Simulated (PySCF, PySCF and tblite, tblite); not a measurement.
# mesitaldehyde (C10H12O): conformers and averaged spectra, part 2 of 2

PySCF and tblite. Atoms count from 0. Earlier steps stand in the parts before.

### 6 Shieldings, conformer 1: mPW1PW91/pcSseg-1 in methanol

Job settings and geometry (Å):

```
{"job": {"xc": "mPW1PW91", "basis": "pcSseg-1", "solvent": "methanol", "kind": "nmr", "pop": false}, "charge": 0, "multiplicity": 1}
C     -1.205166     2.948156    -0.190769
C     -0.649500     1.562013    -0.098035
C      0.674039     1.303961    -0.433892
C      1.217411     0.035293    -0.337688
C      2.656453    -0.154403    -0.720355
C      0.408724    -1.028392     0.113180
C      0.968527    -2.375328     0.210976
O      0.400072    -3.375323     0.585100
C     -0.934423    -0.777918     0.460526
C     -1.835737    -1.863661     0.946329
C     -1.434548     0.510127     0.347641
H     -1.052507     3.469679     0.754861
H     -2.273405     2.926159    -0.393068
H     -0.705996     3.516600    -0.971952
H      1.293651     2.119140    -0.781075
H      3.087369     0.795310    -1.028835
H      3.238195    -0.533726     0.118357
H      2.752648    -0.854542    -1.548853
H      2.026482    -2.445174    -0.100653
H     -1.428853    -2.323011     1.845519
H     -1.915350    -2.654557     0.202518
H     -2.827292    -1.471309     1.160940
H     -2.465546     0.697891     0.613356
```

The program printed:

```text
coarse grid: 19392 points
cycle   1  E = -463.1463643170  dE =  1.828e+00  |g| = 8.154e-01  |ddm| = 4.754e+00
cycle   2  E = -462.8848098147  dE =  2.616e-01  |g| = 1.431e+00  |ddm| = 3.083e+00
cycle   3  E = -463.2765487194  dE = -3.917e-01  |g| = 1.810e-01  |ddm| = 2.303e+00
cycle   4  E = -463.2840339052  dE = -7.485e-03  |g| = 4.237e-02  |ddm| = 2.234e-01
cycle   5  E = -463.2844237751  dE = -3.899e-04  |g| = 1.379e-02  |ddm| = 5.361e-02
cycle   6  E = -463.2844658226  dE = -4.205e-05  |g| = 4.627e-03  |ddm| = 1.587e-02
cycle   7  E = -463.2844711839  dE = -5.361e-06  |g| = 1.344e-03  |ddm| = 5.467e-03
final grid: 187752 points
cycle   8  E = -463.3632771963  dE = -5.948e-05  |g| = 8.590e-03  |ddm| = 7.470e-02
cycle   9  E = -463.3632590567  dE =  1.814e-05  |g| = 1.315e-02  |ddm| = 2.127e-02
cycle  10  E = -463.3632935863  dE = -3.453e-05  |g| = 2.221e-03  |ddm| = 1.502e-02
cycle  11  E = -463.3632945449  dE = -9.587e-07  |g| = 2.311e-04  |ddm| = 2.275e-03
cycle  12  E = -463.3632945496  dE = -4.618e-09  |g| = 1.941e-04  |ddm| = 4.539e-04
cycle  13  E = -463.3632945596  dE = -1.006e-08  |g| = 3.143e-05  |ddm| = 2.301e-04
cycle  14  E = -463.3632945599  dE = -2.406e-10  |g| = 6.452e-06  |ddm| = 3.780e-05
converged SCF energy = -463.3632945599

GIAO shielding tensors (ppm)
atom      isotropic    diamagn.    paramagn.     s11        s22        s33       span
  0 C      162.172     244.703     -82.531    143.254    155.258    188.005     44.751
  1 C       31.585     264.653    -233.067    -71.173     -7.533    173.462    244.635
  2 C       50.830     253.686    -202.856    -44.812     55.227    142.076    186.887
  3 C       33.941     263.110    -229.168    -60.163    -10.323    172.310    232.473
  4 C      164.431     246.919     -82.488    152.679    157.806    182.808     30.128
  5 C       55.366     264.220    -208.854    -23.805     23.197    166.707    190.512
  6 C      -14.377     244.114    -258.491    -92.332    -44.019     93.222    185.554
  7 O     -296.324     402.034    -698.358   -941.522   -337.662    390.212   1331.734
  8 C       34.966     261.333    -226.367    -54.732    -13.749    173.379    228.111
  9 C      159.316     245.156     -85.840    149.643    152.774    175.532     25.889
 10 C       50.440     253.920    -203.480    -45.772     55.999    141.093    186.865
 11 H       28.926      27.689       1.237     25.867     25.914     34.997      9.130
 12 H       29.279      28.799       0.480     24.195     28.821     34.821     10.626
 13 H       29.260      28.851       0.409     24.200     28.822     34.757     10.557
 14 H       24.272      36.245     -11.973     20.304     22.889     29.623      9.320
 15 H       29.295      29.827      -0.532     24.194     29.284     34.408     10.214
 16 H       28.614      29.210      -0.596     23.647     27.273     34.923     11.276
 17 H       28.599      29.251      -0.652     23.699     27.220     34.877     11.179
 18 H       20.866      29.938      -9.072     15.912     21.314     25.372      9.461
 19 H       28.673      29.552      -0.879     23.854     27.972     34.193     10.339
 20 H       28.686      29.601      -0.914     23.903     27.991     34.165     10.262
 21 H       29.346      29.807      -0.460     23.810     29.693     34.536     10.726
 22 H       24.282      36.143     -11.861     20.245     22.957     29.643      9.397
```

Run time: 30 s. Hardware: 1 thread of AMD EPYC 9R45, shared host; peak memory 1.4 GiB.

In short: HOMO -7.15 eV, LUMO -1.73 eV; dipole 4.81 D.

### 7 Single-point energy, conformer 1: M06-2X/cc-pVDZ in methanol

Changed since step 6:

```diff
@@ -1,2 +1,2 @@
-{"job": {"xc": "mPW1PW91", "basis": "pcSseg-1", "solvent": "methanol", "kind": "nmr", "pop": false}, "charge": 0, "multiplicity": 1}
+{"job": {"xc": "M06-2X", "basis": "cc-pVDZ", "solvent": "methanol", "kind": "sp"}, "charge": 0, "multiplicity": 1}
 C     -1.205166     2.948156    -0.190769
```

The program printed:

```text
coarse grid: 86648 points
cycle   1  E = -463.2306439883  dE =  2.493e+00  |g| = 7.370e-01  |ddm| = 9.153e+00
cycle   2  E = -463.1380516217  dE =  9.259e-02  |g| = 1.073e+00  |ddm| = 2.906e+00
cycle   3  E = -463.3535456029  dE = -2.155e-01  |g| = 7.570e-02  |ddm| = 1.657e+00
cycle   4  E = -463.3549314626  dE = -1.386e-03  |g| = 4.201e-02  |ddm| = 2.002e-01
cycle   5  E = -463.3553793841  dE = -4.479e-04  |g| = 1.112e-02  |ddm| = 9.177e-02
cycle   6  E = -463.3554081317  dE = -2.875e-05  |g| = 4.612e-03  |ddm| = 2.559e-02
cycle   7  E = -463.3554152660  dE = -7.134e-06  |g| = 1.518e-03  |ddm| = 1.169e-02
final grid: 187752 points
cycle   8  E = -463.3577692678  dE = -1.096e-05  |g| = 2.546e-03  |ddm| = 3.534e-02
cycle   9  E = -463.3577693549  dE = -8.710e-08  |g| = 2.815e-03  |ddm| = 8.770e-03
cycle  10  E = -463.3577710066  dE = -1.652e-06  |g| = 3.631e-04  |ddm| = 4.512e-03
cycle  11  E = -463.3577710375  dE = -3.086e-08  |g| = 1.615e-04  |ddm| = 8.745e-04
cycle  12  E = -463.3577710434  dE = -5.919e-09  |g| = 6.226e-05  |ddm| = 3.623e-04
cycle  13  E = -463.3577710445  dE = -1.121e-09  |g| = 1.569e-05  |ddm| = 1.168e-04
cycle  14  E = -463.3577710446  dE = -1.244e-10  |g| = 6.454e-06  |ddm| = 4.887e-05
converged SCF energy = -463.3577710446
```

Run time: 23 s. Hardware: 1 thread of AMD EPYC 9R45, shared host; peak memory 1.1 GiB.

Key values: HOMO -8.06 eV, LUMO -0.67 eV; dipole 4.33 D.

### 8 Averages: properties at mPW1PW91/pcSseg-1 in methanol

Job settings and geometry (Å):

```
{"job": {"study": "conf", "smiles": "Cc1cc(C)c(C=O)c(C)c1", "search": {"seed": 3621, "n_embed": 60, "ff_keep": 14, "window": 3.0, "nmax": 6, "temps": [150, 200, 250, 298.15, 400], "t_ref": 298.15, "order": 0.002}, "level": {"nmr": {"xc": "mPW1PW91", "basis": "pcSseg-1", "solvent": "methanol"}, "sp": {"xc": "M06-2X", "basis": "cc-pVDZ", "solvent": "methanol"}, "change": "mPW1PW91/pcSseg-1; solvent methanol; energies M06-2X/cc-pVDZ", "top": 4}, "kind": "conf"}, "charge": 0, "multiplicity": 1}
C     -1.205166     2.948156    -0.190769
C     -0.649500     1.562013    -0.098035
C      0.674039     1.303961    -0.433892
C      1.217411     0.035293    -0.337688
C      2.656453    -0.154403    -0.720355
C      0.408724    -1.028392     0.113180
C      0.968527    -2.375328     0.210976
O      0.400072    -3.375323     0.585100
C     -0.934423    -0.777918     0.460526
C     -1.835737    -1.863661     0.946329
C     -1.434548     0.510127     0.347641
H     -1.052507     3.469679     0.754861
H     -2.273405     2.926159    -0.393068
H     -0.705996     3.516600    -0.971952
H      1.293651     2.119140    -0.781075
H      3.087369     0.795310    -1.028835
H      3.238195    -0.533726     0.118357
H      2.752648    -0.854542    -1.548853
H      2.026482    -2.445174    -0.100653
H     -1.428853    -2.323011     1.845519
H     -1.915350    -2.654557     0.202518
H     -2.827292    -1.471309     1.160940
H     -2.465546     0.697891     0.613356
```

The program printed:

```text
conformer  sym    E(xTB)   E(DFT)   G(298.15 K)  weight  dipole/D
    1     C1      0.000    0.000    0.000   1.0000    4.331

mean shielding (ppm) by class
class atoms           150 K      200 K      250 K   298.15 K      400 K
  0 C  0            162.172    162.172    162.172    162.172    162.172
  1 C  1             31.585     31.585     31.585     31.585     31.585
  2 C  2,10          50.635     50.635     50.635     50.635     50.635
  3 C  3,8           34.454     34.454     34.454     34.454     34.454
  4 C  4,9          161.874    161.874    161.874    161.874    161.874
  5 C  5             55.366     55.366     55.366     55.366     55.366
  6 C  6            -14.377    -14.377    -14.377    -14.377    -14.377
  7 O  7           -296.324   -296.324   -296.324   -296.324   -296.324
  8 H  11,12,13      29.155     29.155     29.155     29.155     29.155
  9 H  14,22         24.277     24.277     24.277     24.277     24.277
 10 H  15,16,17      28.869     28.869     28.869     28.869     28.869
 11 H  18            20.866     20.866     20.866     20.866     20.866
```

It took 53 s on 1 thread of AMD EPYC 9R45, shared host. This counts the runs that the step sums up.

Against the first level, at 298 K (shieldings, ppm; largest changes first):

```csv
atoms,KT2/pcSseg-1 in chloroform,mPW1PW91/pcSseg-1 in methanol,change
O7,-265.0,-296.3,-31.3
C6,2.2,-14.4,-16.6
C1,43.9,31.6,-12.3
"C3, C8",46.2,34.5,-11.7
"C2, C10",59.5,50.6,-8.8
C5,63.7,55.4,-8.4
C0,161.6,162.2,+0.6
"C4, C9",161.3,161.9,+0.6
"H14, H22",24.53,24.28,-0.25
H18,20.79,20.87,+0.08
```

Weights: from B3LYP/def2-SVP in chloroform energies 1: 100 %; from M06-2X/cc-pVDZ in methanol energies 1: 100 % (with a dispersion term where the level has one and the same thermal terms, so they don't follow from the SCF energies alone). Times: 38 s and 53 s.

### 9 Results

What follows sums up all 2 parts.

```
                                        quantity                                                 value
                                      conformers  1; the first in weight is no. 1 (C1), 100 % at 298 K
                         root-mean-square dipole                                                4.19 D
averaged 13C shifts (KT2/pcSseg-1 in chloroform)     184.0, 142.3, 140.0, 126.7, 122.5, 24.9, 24.6 ppm
 averaged 1H shifts (KT2/pcSseg-1 in chloroform)                           10.82, 7.08, 2.80, 2.48 ppm
```

**Reading.** The search found one conformer in the window, so the averages are its own values. Going from KT2/pcSseg-1 in chloroform to mPW1PW91/pcSseg-1 in methanol moves O7 most, by 31.3 ppm of raw shielding.
